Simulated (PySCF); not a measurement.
# ZnNH3 (SMILES [NH2][ZnH]): CASSCF(6,6)/6-31G(d) (spherical functions)

Aim: the vertical singlet–triplet gap of ZnNH3 at CASSCF(6,6)/6-31G* (spherical functions), from 2 runs. The job is set up through a Python script.

The results are computed with PySCF 2.14.0.

1 further run of the same task is left out (set aside as unsound or not needed).

## Step 1: The molecule

The species is ZnNH3 (5 atoms), meant as a singlet with charge 0. SMILES: `[NH2][ZnH]`. Geometry: relaxed at PBE0-D4/def2-TZVP.

Bond lengths: N1–Zn2 1.817 Å, N1–H3 1.009 Å, N1–H4 1.009 Å, Zn2–H5 1.523 Å. Angles: N1–Zn2–H5 176.2°, Zn2–N1–H3 119.9°, Zn2–N1–H4 119.9°, H3–N1–H4 108.6°.

## Step 2: A single-point energy at CASSCF(6,6)/6-31G(d) (spherical functions)

File input.py:

```python
# [NH2][ZnH]
import numpy
from pyscf import gto, scf, mp, mcscf

mol = gto.M(
    atom='''
N       -0.144000      -0.833800      -0.065600
Zn       0.344900       0.915600      -0.097400
H       -1.046100      -1.111100      -0.422600
H        0.073200      -1.402700       0.739000
H        0.822000       2.358500      -0.194900
''',
    basis='6-31g*',
    verbose=4,
    max_memory=1860,
    spin=0,
)

calc0 = scf.RHF(mol)
calc0.conv_tol = 1e-10
calc0.kernel()
if not calc0.converged:
    calc0 = calc0.newton().run(calc0.mo_coeff, calc0.mo_occ)

pt = mp.MP2(scf.addons.convert_to_uhf(calc0)).run()
noons, natorbs = mcscf.addons.make_natural_orbitals(pt)
print('natural occupations', numpy.round(noons[:40], 4))
cas = mcscf.CASSCF(calc0, 6, 6)
cas.fix_spin_(ss=0.0)
cas.natorb = True
cas.kernel(natorbs)
energy = cas.e_tot
print(f'total energy: {energy:.8f} hartree')
```

The run is started by

```bash
$ OMP_NUM_THREADS=1 python input.py
```

Output:

```text
PySCF version 2.14.0

[INPUT] num. atoms = 5
[INPUT] num. electrons = 40
[INPUT] charge = 0
[INPUT] spin (= nelec alpha-beta = 2S) = 0
[INPUT] symmetry False subgroup None
[INPUT] Mole.unit = angstrom
[INPUT] Symbol           X                Y                Z      unit          X                Y                Z       unit  Magmom
[INPUT]  1 N     -0.144000000000  -0.833800000000  -0.065600000000 AA   -0.272120561937  -1.575653642662  -0.123966033771 Bohr   0.0
[INPUT]  2 Zn     0.344900000000   0.915600000000  -0.097400000000 AA    0.651766540362   1.730233239652  -0.184059324533 Bohr   0.0
[INPUT]  3 H     -1.046100000000  -1.111100000000  -0.422600000000 AA   -1.976842498908  -2.099674697004  -0.798598260241 Bohr   0.0
[INPUT]  4 H      0.073200000000  -1.402700000000   0.739000000000 AA    0.138327952318  -2.650718834927   1.396507606054 Bohr   0.0
[INPUT]  5 H      0.822000000000   2.358500000000  -0.194900000000 AA    1.553354874392   4.456919064787  -0.368307621678 Bohr   0.0

nuclear repulsion = 93.4421715210511
number of shells = 24
number of NR pGTOs = 136
number of NR cGTOs = 54
basis = 6-31g*
ecp = {}

[... 41 lines left out ...]
converged SCF energy = -1833.66028115229
[... 37 lines left out ...]
sorting_mo_energy = False
[... 42 lines left out ...]
1-step CASSCF converged in  14 macro (221 JK  50 micro) steps
[... 2 lines left out ...]
Natural orbital (expansion on meta-Lowdin AOs) in CAS space
[... 33 lines left out ...]
1 Zn 4py         0.20658
1 Zn 4pz         0.10473
1 Zn 5px        -0.02583
1 Zn 5py        -0.06662
1 Zn 5pz         0.03952
1 Zn 3dxy       -0.01965
1 Zn 3dyz        0.01065
1 Zn 3dz^2       0.03194
1 Zn 3dxz        0.00444
1 Zn 3dx2-y2     0.04940
1 Zn 4dxy        0.00934
1 Zn 4dyz        0.00285
1 Zn 4dz^2       0.01351
1 Zn 4dxz        0.00181
1 Zn 4dx2-y2     0.03249
1 Zn 4f-3       -0.00428
1 Zn 4f-2       -0.00135
1 Zn 4f-1        0.00580
1 Zn 4f+0        0.00089
1 Zn 4f+1        0.00573
1 Zn 4f+2        0.00078
1 Zn 4f+3        0.01678
2 H 1s           0.12821
2 H 2s           0.05016
3 H 1s          -0.53704
3 H 2s          -0.01843
4 H 1s           0.13420
4 H 2s           0.05489
<CAS-nat-orb|mo-hf>  18     11      -0.58319084
<CAS-nat-orb|mo-hf>  18     17      -0.72033281
<CAS-nat-orb|mo-hf>  19     18      -0.76910752
<CAS-nat-orb|mo-hf>  20     20      -0.91933011
<CAS-nat-orb|mo-hf>  21     22       0.49522006
<CAS-nat-orb|mo-hf>  21     32      -0.67800079
<CAS-nat-orb|mo-hf>  22     26      -0.44003507
<CAS-nat-orb|mo-hf>  22     36       0.44733112
<CAS-nat-orb|mo-hf>  23     35       0.44142560
CASSCF energy = -1833.73567470703
CASCI E = -1833.73567470703  E(CI) = -11.1304781025622  S^2 = 0.0000000
total energy: -1833.73567471 hartree
```

Wall time 8.1 s (1 thread of Arm Neoverse V1, shared host); peak memory 0.16 GiB.

## Step 3: The triplet, same level

File start.xyz:

```xyz
5
H3NZn
N     -0.144000    -0.833800    -0.065600
Zn     0.344900     0.915600    -0.097400
H     -1.046100    -1.111100    -0.422600
H      0.073200    -1.402700     0.739000
H      0.822000     2.358500    -0.194900
```

File job.py:

```python
import numpy
from pyscf import gto, scf, mp, mcscf

mol = gto.Mole()
mol.atom = 'start.xyz'
mol.max_memory = 1860
mol.spin = 2
mol.verbose = 3
mol.charge = 0
mol.basis = '6-31g*'
mol.build()

mf = scf.ROHF(mol)
mf.conv_tol = 1e-10
mf.kernel()
if not mf.converged:
    mf = mf.newton().run(mf.mo_coeff, mf.mo_occ)

pt = mp.MP2(scf.addons.convert_to_uhf(mf)).run()
noons, natorbs = mcscf.addons.make_natural_orbitals(pt)
print('natural occupations', numpy.round(noons[:40], 4))
cas = mcscf.CASSCF(mf, 6, 6)
cas.fix_spin_(ss=2.0)
cas.natorb = True
cas.kernel(natorbs)
e_tot = cas.e_tot
print('E = %.10f Eh' % e_tot)
```

The run is started by

```bash
$ OMP_NUM_THREADS=1 python job.py
```

Output:

```text
converged SCF energy = -1833.50839106009
E(UMP2) = -1833.94760520615  E_corr = -0.439214146064496
E(SCS-UMP2) = -1833.91596953548  E_corr = -0.407578475385567
natural occupations [2.0000e+00 2.0000e+00 2.0000e+00 2.0000e+00 2.0000e+00 1.9999e+00
 1.9993e+00 1.9984e+00 1.9983e+00 1.9983e+00 1.9849e+00 1.9849e+00
 1.9846e+00 1.9842e+00 1.9841e+00 1.9816e+00 1.9792e+00 1.9723e+00
 1.9703e+00 9.9590e-01 9.9280e-01 2.3000e-02 1.9200e-02 1.4300e-02
 1.3900e-02 1.3300e-02 1.2600e-02 1.2500e-02 1.1800e-02 8.6000e-03
 8.0000e-03 7.4000e-03 5.7000e-03 5.1000e-03 4.5000e-03 3.8000e-03
 3.6000e-03 3.5000e-03 3.2000e-03 1.7000e-03]
CASSCF energy = -1833.55187069356
CASCI E = -1833.55187069356  E(CI) = -11.0082459851817  S^2 = 2.0000000
E = -1833.5518706936 Eh
```

Wall time 6 s (1 thread of Arm Neoverse V1, shared host); peak memory 0.16 GiB.

## Step 4: Results

Level: CASSCF(6,6)/6-31G* (spherical functions).

| quantity | value |
| --- | --- |
| singlet: total energy | -1833.73567 Eh |
| singlet: dipole moment (Hartree–Fock density) | 1.14 D |
| singlet: HOMO energy (Hartree–Fock orbitals) | -9.82 eV |
| singlet: LUMO energy (Hartree–Fock orbitals) | 2.01 eV |
| singlet: HOMO–LUMO gap (Hartree–Fock orbitals) | 11.83 eV |
| triplet: total energy | -1833.55187 Eh |
| triplet: dipole moment (Hartree–Fock density) | 5.44 D |
| vertical energy of the triplet above the singlet | 5.002 eV |

At this shape the triplet lies 5.00 eV (115 kcal/mol) above the singlet.
